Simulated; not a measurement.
**Alloy of MgO and CaO (24 of 32 Mg sites exchanged), 64 atoms**

Wanted: the relaxed alloy cell and its gap (PBEsol, HSE06 and r²SCAN).

Program: an electronic-structure code, PAW, plane waves. These are calculated values, not measurements.

**1. The starting cell**

64 atoms (32 O, 24 Ca, 8 Mg); a = 9.259 Å, b = 9.259 Å, c = 9.259 Å, α = 90.00°, β = 90.00°, γ = 90.00°. All atoms were shaken off their sites by about 0.02 Å along each axis.

The runs, in order: (2) PBEsol cell relaxation at the single k point (¼, ¼, ¼), on 7 threads of Arm Neoverse-V2; (3) HSE06 single point at the Γ point alone, on 7 threads of Arm Neoverse-V2; (4) r²SCAN single point at the Γ point alone, on 7 threads of Arm Neoverse-V2.

**2. PBEsol relaxation of the cell and the positions**

The input, in.yaml:

```yaml
crystal:
  lattice:
    - [9.258602, 0.000000, 0.000000]
    - [0.000000, 9.258602, 0.000000]
    - [0.000000, 0.000000, 9.258602]
  atoms:
    - { symbol: O, position: [0.251581, 0.000664, 0.999903] }
    - { symbol: O, position: [0.249958, 0.003630, 0.500559] }
    - { symbol: O, position: [0.253439, 0.498162, 0.998989] }
    - { symbol: O, position: [0.249188, 0.504070, 0.498165] }
    - { symbol: O, position: [0.747003, 0.998378, 0.000149] }
    - { symbol: O, position: [0.748087, 0.997337, 0.505264] }
    - { symbol: O, position: [0.750314, 0.502068, 0.999056] }
    - { symbol: O, position: [0.747565, 0.498693, 0.498195] }
    - { symbol: O, position: [0.000842, 0.253594, 0.002939] }
    - { symbol: O, position: [0.999538, 0.252083, 0.502199] }
    - { symbol: O, position: [0.001561, 0.750043, 0.003613] }
    - { symbol: O, position: [0.001135, 0.750813, 0.500363] }
    - { symbol: O, position: [0.501586, 0.249588, 0.001028] }
    - { symbol: O, position: [0.499062, 0.251862, 0.501848] }
    - { symbol: O, position: [0.496765, 0.749742, 0.999004] }
    - { symbol: O, position: [0.499662, 0.748320, 0.500479] }
    - { symbol: O, position: [0.996234, 0.002696, 0.247925] }
    - { symbol: O, position: [0.998979, 0.000361, 0.749078] }
    - { symbol: O, position: [0.000651, 0.499062, 0.250056] }
    - { symbol: O, position: [0.998397, 0.503581, 0.752200] }
    - { symbol: O, position: [0.499653, 0.999612, 0.248655] }
    - { symbol: O, position: [0.500638, 0.999952, 0.748252] }
    - { symbol: O, position: [0.499748, 0.500880, 0.253510] }
    - { symbol: O, position: [0.499588, 0.500517, 0.749662] }
    - { symbol: O, position: [0.250330, 0.252034, 0.252458] }
    - { symbol: O, position: [0.254707, 0.251774, 0.750910] }
    - { symbol: O, position: [0.248790, 0.749554, 0.247187] }
    - { symbol: O, position: [0.249770, 0.750993, 0.753615] }
    - { symbol: O, position: [0.750990, 0.249107, 0.250502] }
    - { symbol: O, position: [0.750606, 0.248315, 0.752680] }
    - { symbol: O, position: [0.748823, 0.750837, 0.250194] }
    - { symbol: O, position: [0.750742, 0.749996, 0.752296] }
    - { symbol: Ca, position: [0.001891, 0.996379, 0.999046] }
    - { symbol: Ca, position: [0.000792, 0.497412, 0.498613] }
    - { symbol: Ca, position: [0.502530, 0.998207, 0.999382] }
    - { symbol: Ca, position: [0.500306, 0.997739, 0.501870] }
    - { symbol: Ca, position: [0.252014, 0.254560, 0.997114] }
    - { symbol: Ca, position: [0.251541, 0.252966, 0.501128] }
    - { symbol: Ca, position: [0.248346, 0.748249, 0.001788] }
    - { symbol: Ca, position: [0.750596, 0.251766, 0.999941] }
    - { symbol: Ca, position: [0.750938, 0.251875, 0.497555] }
    - { symbol: Ca, position: [0.750993, 0.748807, 0.999006] }
    - { symbol: Ca, position: [0.748426, 0.751885, 0.497363] }
    - { symbol: Ca, position: [0.247132, 0.998365, 0.248787] }
    - { symbol: Ca, position: [0.251833, 0.496748, 0.248943] }
    - { symbol: Ca, position: [0.249833, 0.501509, 0.749423] }
    - { symbol: Ca, position: [0.750210, 0.997213, 0.252663] }
    - { symbol: Ca, position: [0.752583, 0.001503, 0.747312] }
    - { symbol: Ca, position: [0.998066, 0.248120, 0.250684] }
    - { symbol: Ca, position: [0.002560, 0.246324, 0.751884] }
    - { symbol: Ca, position: [0.002482, 0.750827, 0.250508] }
    - { symbol: Ca, position: [0.001158, 0.749209, 0.750098] }
    - { symbol: Ca, position: [0.501217, 0.252153, 0.251689] }
    - { symbol: Ca, position: [0.501984, 0.247051, 0.752047] }
    - { symbol: Ca, position: [0.501176, 0.751956, 0.254126] }
    - { symbol: Ca, position: [0.498011, 0.752040, 0.750048] }
    - { symbol: Mg, position: [0.998949, 0.000364, 0.501390] }
    - { symbol: Mg, position: [0.002379, 0.498511, 0.000109] }
    - { symbol: Mg, position: [0.501200, 0.497824, 0.997528] }
    - { symbol: Mg, position: [0.499108, 0.499825, 0.495483] }
    - { symbol: Mg, position: [0.248754, 0.748477, 0.500101] }
    - { symbol: Mg, position: [0.248229, 0.001767, 0.748612] }
    - { symbol: Mg, position: [0.749590, 0.498723, 0.256884] }
    - { symbol: Mg, position: [0.750062, 0.497103, 0.749883] }
  symmetry: { detect: false }
kpoints:
  mp_grid: { grid: [1, 1, 1], shift: [0.25, 0.25, 0.25] }
hamiltonian:
  xc: pbesol
scf:
  occupations: { method: fermi_dirac, width: 0.01 }
relax:
  f_tol: 0.03
  max_steps: 80
  escape_saddle: false
  adjacent_minimum: "off"
  cell: { fix: [shape] }
output:
  forces: true
  eigenvalues: true
  populations: true
```

Command:

```bash
> dft run in.yaml --threads 7 --pin off --max-ram 26600MiB --runs-dir r --events-out ev --progress --plain
```

The log of this run was not kept. Its report gave:

```csv
item,value
plane waves,15659
k points,1
bands,320
electrons,512
SCF iterations of the last step,7
free energy (eV),-76397.0954
E at zero smearing (eV),-76397.0954
Fermi energy (eV),9.884
largest force (eV/Å),0.002 on atom 23
pressure (GPa),0.01
```

Wall time 94 s (7 threads of Arm Neoverse-V2, shared host); peak memory 1.8 GiB.

Step by step (solves on a freshly chosen basis count as rows, and their energies jump a little):

```csv
accepted step,energy change (eV),largest force component (eV/Å),SCF cycles,pressure (GPa)
1,0.000,1.057,9,2.85
2,-1.365,0.541,7,-0.81
3,-1.791,0.123,7,0.07
4,-1.798,0.038,6,0.00
5,-1.800,0.016,7,-0.01
6,-1.831,0.016,7,0.07
7,-1.829,0.002,7,0.00
8,-1.836,0.002,7,0.01
```

Largest shifts, less the median shift:

| atom | shift (Å) | dx | dy | dz |
| --- | --- | --- | --- | --- |
| O2 | 0.176 | -0.077 | -0.130 | 0.091 |
| Mg58 | 0.173 | -0.172 | 0.013 | -0.006 |
| O19 | 0.153 | -0.125 | 0.008 | -0.087 |
| O23 | 0.141 | 0.135 | -0.007 | -0.039 |
| O28 | 0.136 | 0.006 | 0.059 | -0.123 |
| O11 | 0.125 | 0.000 | -0.121 | -0.033 |
| O13 | 0.123 | -0.005 | 0.123 | -0.009 |
| O16 | 0.122 | -0.084 | -0.088 | 0.000 |

|  | before | after | change |
| --- | --- | --- | --- |
| a (Å) | 9.259 | 9.304 | +0.49 % |
| b (Å) | 9.259 | 9.304 | +0.49 % |
| c (Å) | 9.259 | 9.304 | +0.49 % |
| volume (Å³/atom) | 12.401 | 12.585 | +1.48 % |

Bonds in the relaxed cell, counted within a distance cut:

```csv
pair,count,mean (Å),spread (Å),least,most
Ca–O,144,2.350,0.047,2.260,2.485
Mg–O,47,2.251,0.052,2.162,2.392
```

Top filled level 7.589 eV, lowest empty level 12.177 eV: 4.59 eV apart at the single k point (¼, ¼, ¼).

**3. HSE06 on the final geometry**

The input, in.yaml:

```yaml
crystal:
  lattice:
    - [9.304072, 0.000000, 0.000000]
    - [0.000000, 9.304072, 0.000000]
    - [0.000000, 0.000000, 9.304072]
  atoms:
    - { symbol: O, position: [0.248878, 0.998228, 0.990021] }
    - { symbol: O, position: [0.241420, 0.990001, 0.510504] }
    - { symbol: O, position: [0.265527, 0.501213, 0.999190] }
    - { symbol: O, position: [0.257156, 0.509863, 0.501880] }
    - { symbol: O, position: [0.751937, 0.999965, 0.998946] }
    - { symbol: O, position: [0.757505, 0.998281, 0.501627] }
    - { symbol: O, position: [0.748148, 0.500491, 0.999243] }
    - { symbol: O, position: [0.740747, 0.501360, 0.503543] }
    - { symbol: O, position: [0.000123, 0.262972, 0.000147] }
    - { symbol: O, position: [0.001418, 0.246046, 0.500414] }
    - { symbol: O, position: [0.001213, 0.737428, 0.000201] }
    - { symbol: O, position: [0.009842, 0.755928, 0.500604] }
    - { symbol: O, position: [0.500744, 0.263093, 0.000207] }
    - { symbol: O, position: [0.498540, 0.261983, 0.500463] }
    - { symbol: O, position: [0.499855, 0.737677, 0.000288] }
    - { symbol: O, position: [0.490313, 0.739195, 0.500632] }
    - { symbol: O, position: [0.000297, 0.999812, 0.257572] }
    - { symbol: O, position: [0.008343, 0.999633, 0.741709] }
    - { symbol: O, position: [0.986903, 0.500311, 0.240851] }
    - { symbol: O, position: [0.989202, 0.500272, 0.759878] }
    - { symbol: O, position: [0.500592, 0.000130, 0.251617] }
    - { symbol: O, position: [0.493426, 0.999921, 0.748884] }
    - { symbol: O, position: [0.513956, 0.500424, 0.249534] }
    - { symbol: O, position: [0.512230, 0.500394, 0.751333] }
    - { symbol: O, position: [0.250059, 0.250367, 0.251618] }
    - { symbol: O, position: [0.250034, 0.242907, 0.748939] }
    - { symbol: O, position: [0.250124, 0.749713, 0.260103] }
    - { symbol: O, position: [0.250106, 0.757647, 0.740564] }
    - { symbol: O, position: [0.750200, 0.261931, 0.250577] }
    - { symbol: O, position: [0.750196, 0.259568, 0.750082] }
    - { symbol: O, position: [0.750228, 0.738555, 0.251662] }
    - { symbol: O, position: [0.750242, 0.740764, 0.749183] }
    - { symbol: Ca, position: [0.002581, 0.000124, 0.997746] }
    - { symbol: Ca, position: [0.996758, 0.502308, 0.500590] }
    - { symbol: Ca, position: [0.497812, 0.000203, 0.998080] }
    - { symbol: Ca, position: [0.494898, 0.996912, 0.502610] }
    - { symbol: Ca, position: [0.250651, 0.253773, 0.998381] }
    - { symbol: Ca, position: [0.249806, 0.249470, 0.502380] }
    - { symbol: Ca, position: [0.250688, 0.746538, 0.998151] }
    - { symbol: Ca, position: [0.749301, 0.257211, 0.999990] }
    - { symbol: Ca, position: [0.749666, 0.254573, 0.500496] }
    - { symbol: Ca, position: [0.749291, 0.743393, 0.000119] }
    - { symbol: Ca, position: [0.749452, 0.745845, 0.500516] }
    - { symbol: Ca, position: [0.248022, 0.997770, 0.255436] }
    - { symbol: Ca, position: [0.253839, 0.501873, 0.249782] }
    - { symbol: Ca, position: [0.253547, 0.502166, 0.750911] }
    - { symbol: Ca, position: [0.752234, 0.000087, 0.252893] }
    - { symbol: Ca, position: [0.752535, 0.000099, 0.747814] }
    - { symbol: Ca, position: [0.998306, 0.253031, 0.250351] }
    - { symbol: Ca, position: [0.000067, 0.251398, 0.750054] }
    - { symbol: Ca, position: [0.000056, 0.747266, 0.251780] }
    - { symbol: Ca, position: [0.001536, 0.748692, 0.748848] }
    - { symbol: Ca, position: [0.502167, 0.256452, 0.250542] }
    - { symbol: Ca, position: [0.500462, 0.254421, 0.750139] }
    - { symbol: Ca, position: [0.500457, 0.743968, 0.252100] }
    - { symbol: Ca, position: [0.499019, 0.745915, 0.748764] }
    - { symbol: Mg, position: [0.006678, 0.994916, 0.504373] }
    - { symbol: Mg, position: [0.983575, 0.500236, 0.999583] }
    - { symbol: Mg, position: [0.504571, 0.500363, 0.999362] }
    - { symbol: Mg, position: [0.504791, 0.502483, 0.501511] }
    - { symbol: Mg, position: [0.249912, 0.749472, 0.503524] }
    - { symbol: Mg, position: [0.246495, 0.995978, 0.744600] }
    - { symbol: Mg, position: [0.746318, 0.500404, 0.246498] }
    - { symbol: Mg, position: [0.745820, 0.500357, 0.752002] }
kpoints:
  mp_grid: { grid: [1, 1, 1] }
hamiltonian:
  xc: hse06
scf:
  occupations: { method: fermi_dirac, width: 0.01 }
output:
  forces: true
  eigenvalues: true
  populations: true
  eigenstates: { kpoints: [[0, 0, 0]], e_range: [-6.0, 6.0], localisation: true }
```

Command:

```bash
> dft run in.yaml --threads 7 --pin off --max-ram 26600MiB --runs-dir r --events-out ev --progress --plain
```

From the report of the run (the log itself wasn't saved):

```csv
item,value
plane waves,15659
k points,1
bands,320
electrons,512
SCF iterations,15
outer exchange loops,2
free energy (eV),-77267.0960
E at zero smearing (eV),-77267.0960
Fermi energy (eV),9.692
largest force (eV/Å),0.132 on atom 28
```

Run time: 3.9 min. Hardware: 7 threads of Arm Neoverse-V2, shared host; peak memory 4.6 GiB.

Top filled level 6.851 eV, lowest empty level 12.527 eV: 5.68 eV apart at the Γ point alone.

The states next to the gap (eigenstates.tsv), from the top filled level:

| level (eV) | spin | filling | atoms sharing it | main element | its share | largest atom |
| --- | --- | --- | --- | --- | --- | --- |
| -0.26 | both | 2.00 | 20.6 | O | 0.92 | – |
| -0.03 | both | 2.00 | 32.9 | O | 0.95 | – |
| 0.00 | both | 2.00 | 29.6 | O | 0.95 | – |
| 0.00 | both | 2.00 | 30.7 | O | 0.95 | – |
| 5.68 | both | 0.00 | 43.7 | Ca | 0.66 | – |
| 5.72 | both | 0.00 | 44.7 | Ca | 0.66 | – |
| 5.74 | both | 0.00 | 45.0 | Ca | 0.65 | – |
| 5.90 | both | 0.00 | 54.2 | O | 0.47 | – |

The largest force by HSE06 is 0.13 eV/Å, on O28: the geometry is not this level's minimum.

**4. r²SCAN single point**

Changes to in.yaml since step 3:

```diff
@@ -73,3 +73,3 @@
 hamiltonian:
-  xc: hse06
+  xc: r2scan
 scf:
```

Command:

```bash
> dft run in.yaml --threads 7 --pin off --max-ram 26600MiB --runs-dir r --events-out ev --progress --plain
```

The log of this run was not kept. Its report gave:

```csv
item,value
plane waves,20341
k points,1
bands,320
electrons,512
SCF iterations,9
free energy (eV),-77437.7427
E at zero smearing (eV),-77437.7427
Fermi energy (eV),9.889
largest force (eV/Å),0.138 on atom 28
```

Run time: 19 s. Hardware: 7 threads of Arm Neoverse-V2, shared host; peak memory 2.9 GiB.

Spacing of the frontier levels at the Γ point alone: 4.51 eV (7.629 to 12.142 eV).

The states next to the gap (eigenstates.tsv), from the top filled level:

| level (eV) | spin | filling | atoms sharing it | main element | its share | largest atom |
| --- | --- | --- | --- | --- | --- | --- |
| -0.23 | both | 2.00 | 18.9 | O | 0.93 | – |
| -0.22 | both | 2.00 | 20.0 | O | 0.92 | – |
| -0.03 | both | 2.00 | 31.5 | O | 0.95 | – |
| 0.00 | both | 2.00 | 27.7 | O | 0.95 | – |
| 0.00 | both | 2.00 | 28.9 | O | 0.95 | – |
| 4.51 | both | 0.00 | 42.2 | Ca | 0.68 | – |
| 4.56 | both | 0.00 | 43.0 | Ca | 0.68 | – |
| 4.57 | both | 0.00 | 43.4 | Ca | 0.67 | – |

The largest force by r²SCAN is 0.14 eV/Å, on O28: the geometry is not this level's minimum.

**5. Results**

| level | time | k points | top filled to lowest empty (eV) |
| --- | --- | --- | --- |
| PBEsol, relaxation | 94 s (7 CPU threads) | (¼, ¼, ¼) | 4.59 |
| HSE06 | 3.9 min (7 CPU threads) | Γ | 5.68 |
| r²SCAN | 19 s (7 CPU threads) | Γ | 4.51 |

| quantity | value |
| --- | --- |
| relaxation | 8 recorded steps, 1.84 eV gained |
| largest shift | 0.18 Å (O2) |
| relaxed cell | a = 9.304 Å, b = 9.304 Å, c = 9.304 Å, α = 90.00°, β = 90.00°, γ = 90.00° |
| mean bonds | Ca–O 2.350, Mg–O 2.251 Å |

Relaxation gains 1.84 eV, with shifts up to 0.18 Å (O2), while the volume changes by +1.5 %. The mean lengths of the listed bonds run from Mg–O 2.25 Å to Ca–O 2.35 Å. At the same k points, r²SCAN gives a spacing 1.16 eV smaller than the 5.68 eV of HSE06. Rows on different k points differ by sampling as well as by level. The price of HSE06 is about 12 times the time of r²SCAN here. With one k point the spacing samples only the states that fold onto it, so it can exceed the gap over the zone.
